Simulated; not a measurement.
# CH7BGeO: energies of removing a hydrogen, by script

Aim: energies of removing a hydrogen, for CH7BGeO, run from a script. SMILES: BO[CH2][GeH3].

Computed with an electronic-structure code, driven from Python. Level of theory: B3LYP+D4/6-31G*.

## Step 1: The structure

Bond lengths: B1–O2 1.423 Å, O2–C3 1.379 Å, C3–Ge4 1.952 Å, B1–H5 1.230 Å, B1–H6 1.210 Å, C3–H7 1.123 Å, C3–H8 1.166 Å, Ge4–H9 1.615 Å, Ge4–H10 1.481 Å, Ge4–H11 1.582 Å. Angles (14 of 16 angles, heavy atoms first): B1–O2–C3 106.6°, O2–C3–Ge4 111.7°, O2–B1–H5 120.7°, O2–B1–H6 123.3°, O2–C3–H7 115.1°, O2–C3–H8 113.5°, Ge4–C3–H7 105.5°, Ge4–C3–H8 104.6°, C3–Ge4–H9 107.2°, C3–Ge4–H10 113.6°, C3–Ge4–H11 106.9°, H5–B1–H6 115.5°, H7–C3–H8 105.7°, H9–Ge4–H10 110.3°.

No structure file is read: the coordinates are typed or built in the script.

## Step 2: The code

The input, ch7bgeo.py:

```python
"""Cost of removing each kind of hydrogen from CH7BGeO, fragments frozen."""

import dft as az


def energy(molecule, charge=0, unpaired=0):
    calc = (
        molecule.calculation()
        .basis(gaussian="6-31G*")
        .functional("b3lyp", dispersion="d4")
    )
    if charge:
        calc = calc.charge(charge)
    if unpaired:
        calc = calc.spin("collinear", total=unpaired)
    return calc.run(threads=1, pin="off").report["free_energy_ev"]

GEOMETRY = """
B    -1.12680    1.85710   -0.16260
O    -1.01200    0.45070    0.02480
C     0.32960    0.14720   -0.07620
Ge    0.66140   -1.75680    0.19800
H    -1.35250    2.32530   -1.27770
H    -1.15780    2.64920    0.75200
H     0.79970    0.39380   -1.06540
H     0.98780    0.67820    0.72670
H     0.04980   -2.14390    1.64170
H     2.09440   -2.12490    0.13150
H    -0.20810   -2.53310   -0.87230
"""

def without(molecule, index):
    rest = az.Crystal.molecule()
    for i, site in enumerate(molecule.cartesian_sites):
        if i != index:
            rest = rest.atom(site.symbol, site.position_ang)
    return rest

mol = az.Crystal.molecule()
for line in GEOMETRY.strip().splitlines():
    symbol, *xyz = line.split()
    mol = mol.atom(symbol, [float(v) for v in xyz])

whole = energy(mol, 0)
hydrogen = energy(az.Crystal.molecule().atom("H", (0, 0, 0)), 0, 1)
print(f"E(molecule) = {whole:.5f} eV, E(H) = {hydrogen:.5f} eV")
for index in [5, 7, 10]:
    radical = energy(without(mol, index), 0, 1)
    print(f"H{index}: homolysis {23.060548 * (radical + hydrogen - whole):.1f} kcal/mol")
    anion = energy(without(mol, index), -1)
    print(f"H{index}: loss of a proton {23.060548 * (anion - whole):.1f} kcal/mol")
```

## Step 3: The input behind the calls

The package turns the script's settings into the engine's input (first run):

```yaml
crystal:
  periodic: [false, false, false]
  atoms:
    - { symbol: B, position_ang: [-1.1268, 1.8571, -0.1626] }
    - { symbol: O, position_ang: [-1.012, 0.4507, 0.0248] }
    - { symbol: C, position_ang: [0.3296, 0.1472, -0.0762] }
    - { symbol: Ge, position_ang: [0.6614, -1.7568, 0.198] }
    - { symbol: H, position_ang: [-1.3525, 2.3253, -1.2777] }
    - { symbol: H, position_ang: [-1.1578, 2.6492, 0.752] }
    - { symbol: H, position_ang: [0.7997, 0.3938, -1.0654] }
    - { symbol: H, position_ang: [0.9878, 0.6782, 0.7267] }
    - { symbol: H, position_ang: [0.0498, -2.1439, 1.6417] }
    - { symbol: H, position_ang: [2.0944, -2.1249, 0.1315] }
    - { symbol: H, position_ang: [-0.2081, -2.5331, -0.8723] }
basis:
  gaussian:
    orbitals: "6-31G*"
hamiltonian:
  xc: b3lyp
  dispersion: d4
```

## Step 4: Running it

The run is started by

```sh
python ch7bgeo.py
```

Standard output:

```text
E(molecule) = -60385.80617 eV, E(H) = -13.61312 eV
H5: homolysis 107.7 kcal/mol
H5: loss of a proton 444.8 kcal/mol
H7: homolysis 99.7 kcal/mol
H7: loss of a proton 410.5 kcal/mol
H10: homolysis 87.5 kcal/mol
H10: loss of a proton 381.6 kcal/mol
```

Run time: 39 s. Hardware: 1 thread of Arm Neoverse V1, shared host; peak memory 0.32 GiB.

## Step 5: Inputs of later runs

The engine's inputs for some of the other runs:

Run 2, against run 1:

```diff
@@ -4,11 +4 @@
-    - { symbol: B, position_ang: [-1.1268, 1.8571, -0.1626] }
-    - { symbol: O, position_ang: [-1.012, 0.4507, 0.0248] }
-    - { symbol: C, position_ang: [0.3296, 0.1472, -0.0762] }
-    - { symbol: Ge, position_ang: [0.6614, -1.7568, 0.198] }
-    - { symbol: H, position_ang: [-1.3525, 2.3253, -1.2777] }
-    - { symbol: H, position_ang: [-1.1578, 2.6492, 0.752] }
-    - { symbol: H, position_ang: [0.7997, 0.3938, -1.0654] }
-    - { symbol: H, position_ang: [0.9878, 0.6782, 0.7267] }
-    - { symbol: H, position_ang: [0.0498, -2.1439, 1.6417] }
-    - { symbol: H, position_ang: [2.0944, -2.1249, 0.1315] }
-    - { symbol: H, position_ang: [-0.2081, -2.5331, -0.8723] }
+    - { symbol: H, position_ang: [0.0, 0.0, 0.0] }
@@ -20,0 +11,3 @@
+magnetization:
+  spin_polarized: true
+  initial_magnetization: 1.0
```

Run 7, against run 1:

```diff
@@ -14 +13,0 @@
-    - { symbol: H, position_ang: [-0.2081, -2.5331, -0.8723] }
@@ -20,0 +20,3 @@
+magnetization:
+  spin_polarized: true
+  initial_magnetization: 1.0
```

Run 8, against run 1:

```diff
@@ -14 +13,0 @@
-    - { symbol: H, position_ang: [-0.2081, -2.5331, -0.8723] }
@@ -20,0 +20 @@
+total_charge: -1.0
```

## Step 6: What the script built

Run 8 starts from these 10 atoms:

```xyz
10

B    -1.127    1.857   -0.163
O    -1.012    0.451    0.025
C     0.330    0.147   -0.076
Ge    0.661   -1.757    0.198
H    -1.353    2.325   -1.278
H    -1.158    2.649    0.752
H     0.800    0.394   -1.065
H     0.988    0.678    0.727
H     0.050   -2.144    1.642
H     2.094   -2.125    0.132
```

## Step 7: The runs side by side

From the records of these 8 runs:

```
run              system  unpaired or total moment  energy (eV)  <S²>  SCF cycles  CPU time (s)
  1             CH7BGeO                   not set  -60385.8062  0.00          17             4
  2                   H                         1     -13.6131  0.75           8          0.05
  3             CH6BGeO                         1  -60367.5210  0.75          21             7
  4  CH6BGeO, charge -1                   not set  -60366.5173  0.00          43           6.9
  5             CH6BGeO                         1  -60367.8715  0.75          20           6.4
  6  CH6BGeO, charge -1                   not set  -60368.0067  0.00          19           3.9
  7             CH6BGeO                         1  -60368.3978  0.75          20           6.5
  8  CH6BGeO, charge -1                   not set  -60369.2586  0.00          20             4
```

Totals carry meaning only in balanced differences at one level of theory.

## Step 8: What came out

| quantity | value |
| --- | --- |
| weakest bond to hydrogen among those tried (homolysis) | H10 (counted from 0), 87.5 kcal/mol |
| easiest loss of a proton among those tried | H10, 381.6 kcal/mol |
| runs compared | 8 |

In words: Atoms are numbered as in the script, from 0. The fragments aren't relaxed and zero-point energy is left out, so these aren't bond dissociation enthalpies. Losing a bare proton in the gas phase costs far more than homolysis, as charges must be parted. All 8 runs converged (8 to 43 cycles). Notes:
- The geometry is a force-field or estimated start, not a minimum of this method, and the basis set is short of its limit. All parts are taken at fixed geometry, without zero-point energy.
- b3lyp holds the VWN-RPA fit, as in Gaussian; the form of ORCA and Turbomole is b3lyp5.
- Anions want diffuse functions, which this basis lacks.
